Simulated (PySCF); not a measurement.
# SBr: changing the method, part 3 of 3

PySCF 2.14.0; each run moves one setting of the base script, with the edits that it forces. Earlier steps stand in the parts before.

**7. SCF alone**

Variant 5 changes step after the SCF: mp2 → none.

File input.py:

```python
from pyscf import gto, scf

mol = gto.M(
    atom='S 0 0 0; Br 0 0 1.89',
    basis='cc-pvdz',
    charge=0,
    spin=1,
    verbose=4,
)
mf = scf.UHF(mol)
mf.kernel()
mf.dip_moment()
print('orbital energies (hartree):', [e[max(0, n-3):n+3].round(4) for e, n in zip(mf.mo_energy, mol.nelec)])
```

Launch:

```
> python input.py
```

The log of the run:

```text
[... 36 set-up lines left out, the same as in an earlier log ...]
init E= -2969.29011404884
[... the frontier-level lines of each cycle are left out ...]

cycle= 1 E= -2969.82696764751  delta_E= -0.537  |g|= 0.169  |ddm|= 1.19
cycle= 2 E= -2969.84906435596  delta_E= -0.0221  |g|= 0.0697  |ddm|= 0.222
cycle= 3 E= -2969.85271537319  delta_E= -0.00365  |g|= 0.0238  |ddm|= 0.0753
cycle= 4 E= -2969.85406180081  delta_E= -0.00135  |g|= 0.0113  |ddm|= 0.0471
cycle= 5 E= -2969.85444346363  delta_E= -0.000382  |g|= 0.00588  |ddm|= 0.0269
cycle= 6 E= -2969.85458751782  delta_E= -0.000144  |g|= 0.00244  |ddm|= 0.0204
cycle= 7 E= -2969.85460526732  delta_E= -1.77e-05  |g|= 0.000495  |ddm|= 0.00899
cycle= 8 E= -2969.85460577365  delta_E= -5.06e-07  |g|= 0.000108  |ddm|= 0.00125
cycle= 9 E= -2969.85460579666  delta_E= -2.3e-08  |g|= 2.63e-05  |ddm|= 0.000283
cycle= 10 E= -2969.85460579782  delta_E= -1.16e-09  |g|= 9.14e-06  |ddm|= 5.23e-05
cycle= 11 E= -2969.85460579798  delta_E= -1.64e-10  |g|= 2.07e-06  |ddm|= 2.16e-05
Extra cycle  E= -2969.85460579798  delta_E= -1.82e-12  |g|= 1.03e-06  |ddm|= 2.73e-06
converged SCF energy = -2969.85460579798  <S^2> = 0.76160302  2S+1 = 2.0115696
Dipole moment(X, Y, Z, Debye): -0.00000,  0.00000,  0.53622
orbital energies (hartree): [array([-0.5356, -0.389 , -0.3471,  0.1433,  0.4458,  0.5439]), array([-0.5273, -0.4793, -0.3318,  0.0087,  0.16  ,  0.4555])]
```

Wall time 0.98 s (1 thread, shared host).

Result: E(SCF) = -2969.854606 Eh (no change), 11 cycles, ⟨S²⟩ = 0.762, μ = 0.54 D.

**8. Pbe (UKS)**

Variant 6 changes functional: none (Hartree–Fock) → pbe; SCF type: UHF → UKS; step after the SCF: mp2 → analyze.

File input.py:

```python
from pyscf import gto, dft

mol = gto.M(
    atom='S 0 0 0; Br 0 0 1.89',
    basis='cc-pvdz',
    charge=0,
    spin=1,
    verbose=4,
)
mf = dft.UKS(mol, xc='pbe')
mf.kernel()
mf.analyze()
print('orbital energies (hartree):', [e[max(0, n-3):n+3].round(4) for e, n in zip(mf.mo_energy, mol.nelec)])
```

Launch:

```
> python input.py
```

The log of the run:

```text
[... 37 set-up lines left out, the same as in an earlier log ...]
XC functionals = pbe
[... 15 set-up lines left out, the same as in an earlier log ...]
init E= -2971.11847259128
[... the frontier-level lines of each cycle are left out ...]

cycle= 1 E= -2971.67676443016  delta_E= -0.558  |g|= 0.144  |ddm|= 1.21
cycle= 2 E= -2971.63710416167  delta_E= 0.0397  |g|= 0.281  |ddm|= 1.16

cycle= 3 E= -2971.69036047478  delta_E= -0.0533  |g|= 0.045  |ddm|= 0.289

cycle= 4 E= -2971.68963339439  delta_E= 0.000727  |g|= 0.0533  |ddm|= 1.11

cycle= 5 E= -2971.69136961905  delta_E= -0.00174  |g|= 0.0278  |ddm|= 1.11

cycle= 6 E= -2971.69156781107  delta_E= -0.000198  |g|= 0.0235  |ddm|= 0.00628
cycle= 7 E= -2971.69178982671  delta_E= -0.000222  |g|= 0.0175  |ddm|= 0.00759
cycle= 8 E= -2971.6919866142  delta_E= -0.000197  |g|= 0.0095  |ddm|= 0.0102
cycle= 9 E= -2971.69206726358  delta_E= -8.06e-05  |g|= 0.00116  |ddm|= 0.0106
cycle= 10 E= -2971.69206848894  delta_E= -1.23e-06  |g|= 4.6e-05  |ddm|= 0.00149
cycle= 11 E= -2971.69206849031  delta_E= -1.36e-09  |g|= 2.28e-05  |ddm|= 0.000342
cycle= 12 E= -2971.69206849076  delta_E= -4.54e-10  |g|= 5.36e-06  |ddm|= 0.00019
Extra cycle  E= -2971.69206849074  delta_E= 1.77e-11  |g|= 6.41e-06  |ddm|= 9.32e-05
converged SCF energy = -2971.69206849074  <S^2> = 0.75149451  2S+1 = 2.001494
**** SCF Summaries ****
Total Energy =                       -2971.692068490742713
Nuclear Repulsion Energy =             156.793247680000036
One-electron Energy =                -4442.739148246311743
Two-electron Energy =                 1314.253832075568880
Two-electron Coulomb Energy =         1430.747155330663645
DFT Exchange-Correlation Energy =     -116.493323255094765
**** MO energy ****
                             alpha | beta                alpha | beta
MO #1   energy= -481.07382812329   | -481.073215564029  occ= 1 | 1
MO #2   energy= -88.0833868727877  | -88.0800199480761  occ= 1 | 1
MO #3   energy= -61.8866361784146  | -61.8862533756158  occ= 1 | 1
MO #4   energy= -55.8009389755624  | -55.8006602162256  occ= 1 | 1
MO #5   energy= -55.7995022669818  | -55.7982068191726  occ= 1 | 1
MO #6   energy= -55.7969971726549  | -55.7967032399428  occ= 1 | 1
MO #7   energy= -8.47717388926319  | -8.47628787716617  occ= 1 | 1
MO #8   energy= -7.70056742373014  | -7.69697125157664  occ= 1 | 1
MO #9   energy= -6.35464571159202  | -6.35418893086899  occ= 1 | 1
MO #10  energy= -6.34599916639461  | -6.34395407555848  occ= 1 | 1
MO #11  energy= -6.33852853850707  | -6.33805361689438  occ= 1 | 1
MO #12  energy= -5.72511757939878  | -5.7228959707471   occ= 1 | 1
MO #13  energy= -5.72373373650953  | -5.7137282740558   occ= 1 | 1
MO #14  energy= -5.70847594574029  | -5.70627470431872  occ= 1 | 1
MO #15  energy= -2.55459200806138  | -2.55351773985877  occ= 1 | 1
MO #16  energy= -2.5525325844243   | -2.5508018424831   occ= 1 | 1
MO #17  energy= -2.54688125033841  | -2.54660205236252  occ= 1 | 1
MO #18  energy= -2.54049145367188  | -2.53876088875146  occ= 1 | 1
MO #19  energy= -2.53975556720458  | -2.53834816062085  occ= 1 | 1
MO #20  energy= -0.844043990920926 | -0.835162661334802 occ= 1 | 1
MO #21  energy= -0.596624071374614 | -0.576540726540757 occ= 1 | 1
MO #22  energy= -0.384059164689039 | -0.371539151996745 occ= 1 | 1
MO #23  energy= -0.370385206573849 | -0.346841210794197 occ= 1 | 1
MO #24  energy= -0.347334745091603 | -0.342568923959856 occ= 1 | 1
MO #25  energy= -0.222085571393089 | -0.181781324847025 occ= 1 | 1
MO #26  energy= -0.19065144778496  | -0.179171844995471 occ= 1 | 0
MO #27  energy= -0.034934192166977 | -0.0248204883230436 occ= 0 | 0
MO #28  energy= 0.241003804665123  | 0.249410356464281  occ= 0 | 0
MO #29  energy= 0.317111780228819  | 0.338980599053184  occ= 0 | 0
MO #30  energy= 0.337403718664898  | 0.340691794269289  occ= 0 | 0
MO #31  energy= 0.395421737644213  | 0.402343338466335  occ= 0 | 0
MO #32  energy= 0.422786391635011  | 0.432518160749704  occ= 0 | 0
MO #33  energy= 0.426616122374695  | 0.444127966473484  occ= 0 | 0
MO #34  energy= 0.42726185229768   | 0.445555219437571  occ= 0 | 0
MO #35  energy= 0.434511605880744  | 0.457279959565512  occ= 0 | 0
MO #36  energy= 0.456736684661793  | 0.46105783370884   occ= 0 | 0
MO #37  energy= 0.472397520072156  | 0.494908469875346  occ= 0 | 0
MO #38  energy= 0.48994976782415   | 0.495125056430834  occ= 0 | 0
MO #39  energy= 0.560037075189882  | 0.590978585240573  occ= 0 | 0
MO #40  energy= 0.560082882228225  | 0.594918343610663  occ= 0 | 0
MO #41  energy= 0.630976470088344  | 0.644251255893915  occ= 0 | 0
MO #42  energy= 0.785215157527289  | 0.794097059703975  occ= 0 | 0
MO #43  energy= 0.789772849126792  | 0.818373045535477  occ= 0 | 0
MO #44  energy= 0.814042987300108  | 0.818544241006876  occ= 0 | 0
MO #45  energy= 1.19377965757727   | 1.20534644300917   occ= 0 | 0

To work with the spin densities directly, `use mulliken_meta_spin()` only printing them here.

 ** Mulliken spin pop alpha/beta on meta-lowdin orthogonal AOs **
 ** Mulliken Spin Density (per AO)  **
spin_pop of  0 S 1s        0.00000
spin_pop of  0 S 2s       -0.00000
spin_pop of  0 S 3s        0.00492
spin_pop of  0 S 4s        0.00010
spin_pop of  0 S 2px       0.00000
spin_pop of  0 S 2py       0.00010
spin_pop of  0 S 2pz      -0.00000
spin_pop of  0 S 3px       0.01076
spin_pop of  0 S 3py       0.71036
spin_pop of  0 S 3pz       0.00044
spin_pop of  0 S 4px      -0.00003
spin_pop of  0 S 4py       0.00072
spin_pop of  0 S 4pz       0.00025
spin_pop of  0 S 3dxy      0.00003
spin_pop of  0 S 3dyz     -0.00051
spin_pop of  0 S 3dz^2     0.00016
spin_pop of  0 S 3dxz     -0.00013
spin_pop of  0 S 3dx2-y2    0.00052
spin_pop of  1 Br 1s        0.00000
spin_pop of  1 Br 2s       -0.00000
spin_pop of  1 Br 3s        0.00002
spin_pop of  1 Br 4s        0.00043
spin_pop of  1 Br 5s        0.00014
spin_pop of  1 Br 2px       0.00000
spin_pop of  1 Br 2py       0.00000
spin_pop of  1 Br 2pz      -0.00000
spin_pop of  1 Br 3px       0.00000
spin_pop of  1 Br 3py       0.00006
spin_pop of  1 Br 3pz      -0.00000
spin_pop of  1 Br 4px       0.00406
spin_pop of  1 Br 4py       0.27326
spin_pop of  1 Br 4pz      -0.00686
spin_pop of  1 Br 5px       0.00006
spin_pop of  1 Br 5py       0.00072
spin_pop of  1 Br 5pz      -0.00000
spin_pop of  1 Br 3dxy     -0.00001
spin_pop of  1 Br 3dyz     -0.00001
spin_pop of  1 Br 3dz^2    -0.00000
spin_pop of  1 Br 3dxz     -0.00000
spin_pop of  1 Br 3dx2-y2   -0.00001
spin_pop of  1 Br 4dxy      0.00001
spin_pop of  1 Br 4dyz      0.00118
spin_pop of  1 Br 4dz^2    -0.00022
spin_pop of  1 Br 4dxz     -0.00059
spin_pop of  1 Br 4dx2-y2    0.00009
 ** Mulliken Spin Density (per atom)  **
spin density of  0 S =      0.72769
spin density of  1 Br =      0.27231
 ** Mulliken pop alpha/beta on meta-lowdin orthogonal AOs **
 ** Mulliken pop       alpha | beta **
pop of  0 S 1s        1.00000 | 1.00000
pop of  0 S 2s        0.99989 | 0.99989
pop of  0 S 3s        0.93165 | 0.92673
pop of  0 S 4s        0.00396 | 0.00386
pop of  0 S 2px       0.99997 | 0.99997
pop of  0 S 2py       0.99996 | 0.99987
pop of  0 S 2pz       0.99990 | 0.99990
pop of  0 S 3px       0.98943 | 0.97867
pop of  0 S 3py       0.99079 | 0.28043
pop of  0 S 3pz       0.48605 | 0.48561
pop of  0 S 4px       0.00145 | 0.00147
pop of  0 S 4py       0.00136 | 0.00064
pop of  0 S 4pz       0.00718 | 0.00693
pop of  0 S 3dxy      0.00003 | 0.00000
pop of  0 S 3dyz      0.00556 | 0.00608
pop of  0 S 3dz^2     0.00865 | 0.00849
pop of  0 S 3dxz      0.00564 | 0.00577
pop of  0 S 3dx2-y2    0.00053 | 0.00001
pop of  1 Br 1s        1.00000 | 1.00000
pop of  1 Br 2s        0.99995 | 0.99995
pop of  1 Br 3s        0.99887 | 0.99886
pop of  1 Br 4s        0.94650 | 0.94608
pop of  1 Br 5s        0.00318 | 0.00304
pop of  1 Br 2px       1.00000 | 1.00000
pop of  1 Br 2py       1.00000 | 1.00000
pop of  1 Br 2pz       1.00000 | 1.00000
pop of  1 Br 3px       0.99993 | 0.99993
pop of  1 Br 3py       0.99993 | 0.99988
pop of  1 Br 3pz       0.99986 | 0.99987
pop of  1 Br 4px       0.99442 | 0.99035
pop of  1 Br 4py       0.99430 | 0.72104
pop of  1 Br 4pz       0.60045 | 0.60732
pop of  1 Br 5px       0.00142 | 0.00136
pop of  1 Br 5py       0.00149 | 0.00077
pop of  1 Br 5pz       0.00669 | 0.00669
pop of  1 Br 3dxy      0.99995 | 0.99996
pop of  1 Br 3dyz      0.99993 | 0.99994
pop of  1 Br 3dz^2     0.99991 | 0.99991
pop of  1 Br 3dxz      0.99994 | 0.99994
pop of  1 Br 3dx2-y2    0.99995 | 0.99996
pop of  1 Br 4dxy      0.00005 | 0.00004
pop of  1 Br 4dyz      0.00667 | 0.00550
pop of  1 Br 4dz^2     0.00664 | 0.00686
pop of  1 Br 4dxz      0.00781 | 0.00840
pop of  1 Br 4dx2-y2    0.00013 | 0.00004
In total            26.00000 | 25.00000
 ** Mulliken atomic charges   ( Nelec_alpha | Nelec_beta ) **
charge of  0S =     -0.13632  (     8.43200      7.70432 )
charge of  1Br =      0.13632  (    17.56800     17.29568 )
Dipole moment(X, Y, Z, Debye): -0.00000, -0.00000,  1.06542
orbital energies (hartree): [array([-0.3473, -0.2221, -0.1907, -0.0349,  0.241 ,  0.3171]), array([-0.3468, -0.3426, -0.1818, -0.1792, -0.0248,  0.2494])]
```

Wall time 3.8 s (1 thread, shared host).

This run: E(SCF) = -2971.692068 Eh, 12 cycles, ⟨S²⟩ = 0.751, μ = 1.07 D.

**9. Comparison**

This closing draws on all 3 parts.

```csv
run,E(SCF) (hartree),from base (eV),cycles,"gap, α spin (eV)",SCF dipole (D),after the SCF
base,-2969.854606,0,11,13.34,0.54,"MP2 correlation -6.389 eV, core frozen"
wb97 (UKS),-2972.390405,not comparable,10,11.73,0.96,n/a
mn15 (UKS),-2972.434108,not comparable,9,8.11,0.95,n/a
frozen orbitals 15,-2969.854606,0.0000,11,13.34,0.54,"MP2 correlation -6.278 eV, core frozen"
revpbe (UKS),-2971.955424,not comparable,10,4.28,1.06,n/a
SCF alone,-2969.854606,0.0000,11,13.34,0.54,n/a
pbe (UKS),-2971.692068,not comparable,12,4.24,1.07,n/a
```

Wall time on 1 thread, shared host, start-up included: base 1.3 s; wb97 (UKS) 5.9 s; mn15 (UKS) 5.1 s; frozen orbitals 15 1.2 s; revpbe (UKS) 3.6 s; SCF alone 0.98 s; pbe (UKS) 3.8 s.

What this shows: The α-spin gap between the frontier levels is 4.2 eV with pbe (0 % exact exchange) and 8.1 eV with mn15 (44 %): exact exchange opens it. A lower total energy from another functional means nothing by itself. The dearest run is “wb97 (UKS)”, at 5.9 s against 1.3 s.
